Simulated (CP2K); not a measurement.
**HF/3-21G run of SiBrCl3 (bromotrichlorosilane)**

What is the energy change on altering one bond length of SiBrCl3 (bromotrichlorosilane) at HF/3-21G? 

The results are computed with CP2K 2026.2.

12 further runs of the same task are left out: 10 that didn't finish, 2 set aside as unsound or not needed.

**1. The structure to begin with**

SiBrCl3: 5 atoms, total charge 0, spin state singlet. As SMILES, `Cl[Si](Cl)(Cl)Br`. Geometry: relaxed at PBE0-D4/def2-TZVP.

Bond lengths: Cl1–Si2 2.023 Å, Si2–Cl3 2.023 Å, Si2–Cl4 2.023 Å, Si2–Br5 2.188 Å. Angles: Cl1–Si2–Cl3 109.3°, Cl1–Si2–Cl4 109.3°, Cl1–Si2–Br5 109.7°, Cl3–Si2–Cl4 109.3°, Cl3–Si2–Br5 109.7°, Cl4–Si2–Br5 109.7°.

**2. A single-point energy at HF/3-21G**

molecule.inp reads:

```
&GLOBAL
 PROJECT molecule
 RUN_TYPE ENERGY
 PRINT_LEVEL MEDIUM
&END GLOBAL
&FORCE_EVAL
 METHOD QUICKSTEP
 &DFT
  BASIS_SET_FILE_NAME ./3_21g.basis
  POTENTIAL_FILE_NAME POTENTIAL
  CHARGE 0
  MULTIPLICITY 1
  &QS
   METHOD GAPW
   EPS_DEFAULT 1.0E-10
  &END QS
  &MGRID
   CUTOFF 280
   REL_CUTOFF 50
   NGRIDS 4
  &END MGRID
  &POISSON
   PERIODIC NONE
   POISSON_SOLVER MULTIPOLE
  &END POISSON
  # SCF settings
  &SCF
   SCF_GUESS ATOMIC
   EPS_SCF 1.0E-07
   MAX_SCF 80
   ADDED_MOS 5
   &DIAGONALIZATION
    ALGORITHM STANDARD
   &END DIAGONALIZATION
   &MIXING
    METHOD DIRECT_P_MIXING
    ALPHA 0.4
   &END MIXING
  &END SCF
  &XC
   &XC_FUNCTIONAL NONE
   &END XC_FUNCTIONAL
   &HF
    FRACTION 1
    &SCREENING
     EPS_SCHWARZ 1.0E-10
     SCREEN_ON_INITIAL_P F
    &END SCREENING
    &INTERACTION_POTENTIAL
     POTENTIAL_TYPE COULOMB
    &END INTERACTION_POTENTIAL
    &MEMORY
     MAX_MEMORY 1050
    &END MEMORY
   &END HF
  &END XC
  &PRINT
   &MOMENTS
    PERIODIC F
    REFERENCE COM
    MAX_MOMENT 1
   &END MOMENTS
   &MO ON
    ENERGIES T
    OCCUPATION_NUMBERS T
    NDIGITS 6
    &EACH
     QS_SCF 0
    &END EACH
    ADD_LAST NUMERIC
   &END MO
   &LOWDIN ON
   &END LOWDIN
   &HIRSHFELD OFF
   &END HIRSHFELD
   &MO_MOLDEN ON
    NDIGITS 8
   &END MO_MOLDEN
  &END PRINT
 &END DFT
 # structure
 &SUBSYS
  &CELL
   ABC [angstrom] 10 10.2 10.2
   PERIODIC NONE
  &END CELL
  &COORD
   UNIT bohr
   Cl    -1.6117474    -0.4113934     3.4423251
   Si     0.0064251    -0.0805023    -0.0060471
   Cl     3.1945820    -2.1886808    -0.1118718
   Cl    -2.4296209    -1.3411386    -2.6698051
   Br     0.9342806     3.8822534    -0.7330248
  &END COORD
  &TOPOLOGY
   &CENTER_COORDINATES
   &END CENTER_COORDINATES
  &END TOPOLOGY
  &KIND Cl
   BASIS_SET 3-21G
   POTENTIAL ALL
   LEBEDEV_GRID 194
   RADIAL_GRID 100
  &END KIND
  &KIND Si
   BASIS_SET 3-21G
   POTENTIAL ALL
   LEBEDEV_GRID 194
   RADIAL_GRID 100
  &END KIND
  &KIND Br
   BASIS_SET 3-21G
   POTENTIAL ALL
   LEBEDEV_GRID 194
   RADIAL_GRID 100
  &END KIND
 &END SUBSYS
&END FORCE_EVAL
```

Launch:

```console
$ OMP_NUM_THREADS=1 cp2k.psmp molecule.inp > molecule.out
```

Log:

```text
CP2K| version string:                                       CP2K version 2026.2
[...]
 GLOBAL| Method name                                                        CP2K
[...]
 GLOBAL| Run type                                                         ENERGY
[...]
 DFT| Spin restricted Kohn-Sham (RKS) calculation                            RKS
 DFT| Multiplicity                                                             1
[...]
 DFT| Charge                                                                   0
[...]
 QS| Method:                                                                GAPW
[...]
 QS| Density cutoff [a.u.]:                                                140.0
[...]
 QS| Relative density cutoff [a.u.]:                                        25.0
[...]
                             - Atoms:                                          5
[...]
                             - Spherical basis functions:                     74
[...]
 Number of electrons:                                                        100
[...]
     1 P_Mix/Diag. 0.40E+00    2.0     0.53582689     -4220.4755921418 -4.22E+03
[...]
    16 DIIS/Diag.  0.19E-07    0.3     0.00000001     -4219.4766044580  5.46E-12
  *** SCF run converged in    16 steps ***
[...]
  Overlap energy of the core charge distribution:               0.00000010211030
  Self energy of the core charge distribution:              -1413.31992628085686
  Core Hamiltonian energy:                                  -3013.78169211692011
  Hartree energy:                                             186.09601705277473
  Exchange-correlation energy:                                  0.00000000000000
  Hartree-Fock Exchange energy:                              -192.79457956209347
[...]
                     Mulliken Population Analysis
 #  Atom  Element  Kind  Atomic population                           Net charge
       1     Cl       1         17.324600                             -0.324600
       2     Si       2         12.858518                              1.141482
       3     Cl       1         17.325689                             -0.325689
       4     Cl       1         17.325806                             -0.325806
       5     Br       3         35.165387                             -0.165387
 # Total charge                            100.000000                 -0.000000
[...]
  Dipole moment [Debye]
    X=  0.1945844E+00 Y=  0.8418920E+00 Z= -0.1450233E+00  Total=      0.8761718
 ENERGY| Total FORCE_EVAL ( QS ) energy [hartree]          -4219.476604458024667
[...]
```

It took 7.2 s on 1 thread of Arm Neoverse V2, shared host; peak memory 0.55 GiB.

**3. The distorted shape at the same level**

mol.inp reads:

```
&global
  project_name mol
  run_type ENERGY
  print_level MEDIUM
&end

&force_eval
  method Quickstep
  &dft
    basis_set_file_name ./3_21g.basis
    potential_file_name POTENTIAL
    charge 0
    multiplicity 1
    &qs
      method GAPW
      eps_default 1.0E-10
    &end
    ! plane-wave cutoff in Ry
    &mgrid
      cutoff 280
      rel_cutoff 50
      ngrids 4
    &end
    &poisson
      periodic NONE
      poisson_solver MULTIPOLE
    &end
    ! self-consistent field
    &scf
      scf_guess ATOMIC
      eps_scf 1.0E-07
      max_scf 100
      added_mos 5
      &diagonalization
        algorithm STANDARD
      &end
      &mixing
        method DIRECT_P_MIXING
        alpha 0.4
      &end
    &end
    &xc
      &xc_functional NONE
      &end
      ! exact exchange
      &hf
        fraction 1
        &screening
          eps_schwarz 1.0E-10
          screen_on_initial_p F
        &end
        &interaction_potential
          potential_type COULOMB
        &end
        &memory
          max_memory 1050
        &end
      &end
    &end
    &print
      &moments
        periodic F
        reference COM
        max_moment 1
      &end
      &mo ON
        energies T
        occupation_numbers T
        ndigits 6
        &each
          qs_scf 0
        &end
        add_last NUMERIC
      &end
      &lowdin ON
      &end
      &hirshfeld OFF
      &end
    &end
  &end
  ! atoms, cell and kinds
  &subsys
    &cell
      abc [angstrom] 12 11.6 10.2
      periodic NONE
    &end
    &coord
      UNIT bohr
      Cl    -5.4375320     2.1184170     3.5693147
      Si    -3.8193595     2.4493080     0.1209425
      Cl     3.1945820    -2.1886808    -0.1118718
      Cl    -6.2554054     1.1886717    -2.5428155
      Br    -2.8915040     6.4120637    -0.6060352
    &end
    &topology
      &center_coordinates
      &end
    &end
    &kind Cl
      basis_set 3-21G
      potential ALL
      lebedev_grid 194
      radial_grid 100
    &end
    &kind Si
      basis_set 3-21G
      potential ALL
      lebedev_grid 194
      radial_grid 100
    &end
    &kind Br
      basis_set 3-21G
      potential ALL
      lebedev_grid 194
      radial_grid 100
    &end
  &end
&end
```

Launch:

```console
$ OMP_NUM_THREADS=1 cp2k.psmp mol.inp > mol.out
```

Log:

```text
CP2K| version string:                                       CP2K version 2026.2
[...]
 GLOBAL| Method name                                                        CP2K
[...]
 GLOBAL| Run type                                                         ENERGY
[...]
 DFT| Spin restricted Kohn-Sham (RKS) calculation                            RKS
 DFT| Multiplicity                                                             1
[...]
 DFT| Charge                                                                   0
[...]
 QS| Method:                                                                GAPW
[...]
 QS| Density cutoff [a.u.]:                                                140.0
[...]
 QS| Relative density cutoff [a.u.]:                                        25.0
[...]
                             - Atoms:                                          5
[...]
                             - Spherical basis functions:                     74
[...]
 Number of electrons:                                                        100
[...]
     1 P_Mix/Diag. 0.40E+00    1.9     0.55068287     -4219.8792992140 -4.22E+03
[...]
    26 DIIS/Diag.  0.54E-07    0.3     0.00000001     -4219.2800187059  0.00E+00
  *** SCF run converged in    26 steps ***
[...]
  Overlap energy of the core charge distribution:               0.00000008936129
  Self energy of the core charge distribution:              -1413.31992628085686
  Core Hamiltonian energy:                                  -3014.10214175184274
  Hartree energy:                                             186.49456978374187
  Exchange-correlation energy:                                  0.00000000000000
  Hartree-Fock Exchange energy:                              -192.55984515172264
[...]
                     Mulliken Population Analysis
 #  Atom  Element  Kind  Atomic population                           Net charge
       1     Cl       1         17.274207                             -0.274207
       2     Si       2         12.876778                              1.123222
       3     Cl       1         17.488099                             -0.488099
       4     Cl       1         17.273999                             -0.273999
       5     Br       3         35.086918                             -0.086918
 # Total charge                            100.000000                 -0.000000
[...]
  Dipole moment [Debye]
    X= -0.7220706E+01 Y=  0.6065354E+01 Z=  0.5127519E-01  Total=      9.4302574
 ENERGY| Total FORCE_EVAL ( QS ) energy [hartree]          -4219.280018705913790
[...]
```

Wall time 11 s (1 thread of Arm Neoverse V2, shared host); peak memory 0.66 GiB.

**4. What came out**

At HF/3-21G:

| quantity | value |
| --- | --- |
| first shape: total energy | -4219.47660 Eh |
| first shape: dipole moment | 0.88 D |
| first shape: HOMO energy | -12.53 eV |
| first shape: LUMO energy | 2.00 eV |
| first shape: HOMO–LUMO gap | 14.53 eV |
| distorted shape: total energy | -4219.28002 Eh |
| distorted shape: dipole moment | 9.43 D |
| distorted shape: HOMO energy | -8.68 eV |
| distorted shape: LUMO energy | -4.39 eV |
| distorted shape: HOMO–LUMO gap | 4.30 eV |
| energy change with the Si2–Cl3 bond stretched from 2.023 to 4.451 Å | 5.349 eV |

In words: One bond (distorted shape) is far stretched, which a spin-restricted single reference describes badly; a broken-symmetry solution may lie lower. With the Si2–Cl3 bond stretched from 2.023 to 4.451 Å the energy rises by 5.35 eV (516 kJ/mol). The first shape isn't relaxed at this level, so the change isn't measured from a minimum. A restricted reference can't describe the breaking bond well at this length.
